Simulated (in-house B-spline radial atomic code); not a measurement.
# Mc⁺: binding energies from hole states, part 2 of 2

Wanted: ΔSCF binding energies of Mc⁺.

Calculated with an in-house B-spline radial atomic code; Dirac-Coulomb Hartree-Fock. Wanted: ΔSCF binding energies of Mc⁺.

## Step 8: The 4f5/2 hole

The run's settings:

```ini
Z = 115
electrons = 113.0
configuration = 1s2 2s2 2p6 3s2 3p6 3d10 4s2 4p6 4d10 4f-5 4f+8 5s2 5p6 5d10 5f14 6s2 6p6 6d10 7s2 7p2
hamiltonian = dirac
method = hf
spin_polarised = False
nucleus = fermi
rms_radius = 6.103572572549927
mass_number = 290
atomic_mass = 290.196235
speed_of_light = 137.035999084
```

Main fields:

```text
{
  "status": "converged",
  "scf [iteration, energy, orbital gradient]": [
    [1, -50892.4297266, 4.56],
    [2, -50903.4716827, 0.303],
    [3, -50904.35762, 0.137],
    [4, -50904.4351537, 0.0593],
    [5, -50904.4455263, 0.0105],
    [6, -50904.4464534, 0.00119],
    [7, -50904.4464763, 0.000458],
    [8, -50904.4464815, 3.76e-05],
    [9, -50904.4464816, 6.15e-06],
    [10, -50904.4464816, 6.34e-07]
  ],
  "energy [hartree]": {"total": -50904.4464816, "kinetic": 74976.4385031, "nuclear": -142936.947981, "coulomb": 17761.5763208, "exact_exchange": -705.513324669},
  "breit [hartree]": {"gaunt": 98.70191, "retardation": -9.881635, "frequency_dependence": -2.866632},
  "qed [hartree]": {"uehling": -38.02446, "wichmann_kroll": 2.432987},
  "recoil [hartree]": 0.0443886,
  "orbitals [hartree, bohr; first row names the columns]": [
    ["name", "occ", "eps", "<r>"],
    ["1s1/2", 2.0, -7610.2394, 0.0093174],
    ["2s1/2", 2.0, -1578.2481, 0.038164],
    ["2p1/2", 2.0, -1539.3749, 0.029337],
    ["2p3/2", 4.0, -1074.3753, 0.043267],
    ["3s1/2", 2.0, -431.93969, 0.10165],
    ["3p1/2", 2.0, -412.59618, 0.093677],
    ["3p3/2", 4.0, -298.91432, 0.11841],
    ["3d3/2", 4.0, -268.44456, 0.10086],
    ["3d5/2", 6.0, -249.93762, 0.1075],
    ["4s1/2", 2.0, -128.91599, 0.21794],
    ["4p1/2", 2.0, -119.23764, 0.21314],
    ["4p3/2", 4.0, -86.162413, 0.25681],
    ["4d3/2", 4.0, -71.027718, 0.24796],
    ["4d5/2", 6.0, -65.964564, 0.25931],
    ["4f5/2", 5.0, -46.401157, 0.23959],
    ["4f7/2", 8.0, -44.931126, 0.24325],
    ["5s1/2", 2.0, -36.314865, 0.42996],
    ["5p1/2", 2.0, -31.848219, 0.4356],
    ["5p3/2", 4.0, -22.143012, 0.51816],
    ["5d3/2", 4.0, -15.526073, 0.54361],
    ["5d5/2", 6.0, -14.148998, 0.56734],
    ["5f5/2", 6.0, -6.0820467, 0.63486],
    ["5f7/2", 8.0, -5.7876264, 0.64931],
    ["6s1/2", 2.0, -8.2935121, 0.8621],
    ["6p1/2", 2.0, -6.5294812, 0.9106],
    ["6p3/2", 4.0, -4.2233062, 1.1196],
    ["6d3/2", 4.0, -1.9817687, 1.3483],
    ["6d5/2", 6.0, -1.7768889, 1.4313],
    ["7s1/2", 2.0, -1.5513386, 1.954],
    ["7p1/2", 0.66667, -1.1089878, 2.2355],
    ["7p3/2", 1.3333, -0.791536, 2.8602]
  ],
  "sum_r [bohr^k]": {"-1": 1244.111, "1": 59.42329, "2": 70.42843},
  "energy_minus_base [hartree]": 43.5880545
}
```

Run time: 3.2 s. Hardware: 1 thread, shared host.

## Step 9: The 4f7/2 hole

The run's settings:

```ini
Z = 115
electrons = 113.0
configuration = 1s2 2s2 2p6 3s2 3p6 3d10 4s2 4p6 4d10 4f-6 4f+7 5s2 5p6 5d10 5f14 6s2 6p6 6d10 7s2 7p2
hamiltonian = dirac
method = hf
spin_polarised = False
nucleus = fermi
rms_radius = 6.103572572549927
mass_number = 290
atomic_mass = 290.196235
speed_of_light = 137.035999084
```

Main fields:

```text
{
  "status": "converged",
  "scf [iteration, energy, orbital gradient]": [
    [1, -50893.8811562, 4.56],
    [2, -50904.976371, 0.305],
    [3, -50905.8579387, 0.138],
    [4, -50905.9360878, 0.0594],
    [5, -50905.946543, 0.0105],
    [6, -50905.9474809, 0.00118],
    [7, -50905.9475036, 0.000442],
    [8, -50905.9475087, 3.74e-05],
    [9, -50905.9475087, 6.19e-06],
    [10, -50905.9475087, 6.32e-07]
  ],
  "energy [hartree]": {"total": -50905.9475087, "kinetic": 74980.6567341, "nuclear": -142945.227576, "coulomb": 17764.2324316, "exact_exchange": -705.60909806},
  "breit [hartree]": {"gaunt": 98.73323, "retardation": -9.881689, "frequency_dependence": -2.865685},
  "qed [hartree]": {"uehling": -38.02418, "wichmann_kroll": 2.43297},
  "recoil [hartree]": 0.04438404,
  "orbitals [hartree, bohr; first row names the columns]": [
    ["name", "occ", "eps", "<r>"],
    ["1s1/2", 2.0, -7610.165, 0.0093174],
    ["2s1/2", 2.0, -1578.1703, 0.038164],
    ["2p1/2", 2.0, -1539.2994, 0.029337],
    ["2p3/2", 4.0, -1074.295, 0.043266],
    ["3s1/2", 2.0, -431.87403, 0.10165],
    ["3p1/2", 2.0, -412.58186, 0.093691],
    ["3p3/2", 4.0, -298.81452, 0.1184],
    ["3d3/2", 4.0, -268.50235, 0.1009],
    ["3d5/2", 6.0, -249.78468, 0.10748],
    ["4s1/2", 2.0, -128.89053, 0.21796],
    ["4p1/2", 2.0, -119.31887, 0.21315],
    ["4p3/2", 4.0, -86.102933, 0.25686],
    ["4d3/2", 4.0, -71.186672, 0.2479],
    ["4d5/2", 6.0, -65.835097, 0.25944],
    ["4f5/2", 6.0, -46.450319, 0.23804],
    ["4f7/2", 7.0, -44.856838, 0.24494],
    ["5s1/2", 2.0, -36.31132, 0.43],
    ["5p1/2", 2.0, -31.861292, 0.43555],
    ["5p3/2", 4.0, -22.136581, 0.51825],
    ["5d3/2", 4.0, -15.539523, 0.54346],
    ["5d5/2", 6.0, -14.138364, 0.56754],
    ["5f5/2", 6.0, -6.1038017, 0.63537],
    ["5f7/2", 8.0, -5.7713309, 0.64872],
    ["6s1/2", 2.0, -8.2934911, 0.86213],
    ["6p1/2", 2.0, -6.5314407, 0.91051],
    ["6p3/2", 4.0, -4.2226053, 1.1197],
    ["6d3/2", 4.0, -1.9834026, 1.3478],
    ["6d5/2", 6.0, -1.7758517, 1.4318],
    ["7s1/2", 2.0, -1.5513887, 1.954],
    ["7p1/2", 0.66667, -1.1092299, 2.2352],
    ["7p3/2", 1.3333, -0.79147502, 2.8604]
  ],
  "sum_r [bohr^k]": {"-1": 1244.183, "1": 59.4236, "2": 70.43543},
  "energy_minus_base [hartree]": 42.0870273
}
```

Wall time 3.3 s (1 thread, shared host).

## Step 10: What the holes cost

This closing draws on all 2 parts.

| hole | ΔSCF (eV) | −ε of the parent (eV) | −ε less ΔSCF (eV) |
| --- | --- | --- | --- |
| 3d5/2 | 6689.24 | 6734.51 | 45.27 |
| 4s | 3427.41 | 3452.48 | 25.07 |
| 4p1/2 | 3164.99 | 3190.67 | 25.68 |
| 4p3/2 | 2271.95 | 2293.67 | 21.73 |
| 4d3/2 | 1862.47 | 1885.02 | 22.54 |
| 4d5/2 | 1722.39 | 1743.97 | 21.57 |
| 4f5/2 | 1186.09 | 1209.50 | 23.41 |
| 4f7/2 | 1145.25 | 1168.14 | 22.90 |

Relaxation of the remaining electrons brings each binding energy under −ε, by 45.3 eV for 3d5/2 and 22.90 eV for 4f7/2. The spin-orbit splitting of the 4f hole is 40.85 eV. Two partly filled shells share a symmetry and can mix in the average, which may lower the energy, in these hole states: 4p1/2; 4p3/2. Values are for the free ion, measured from the vacuum level.
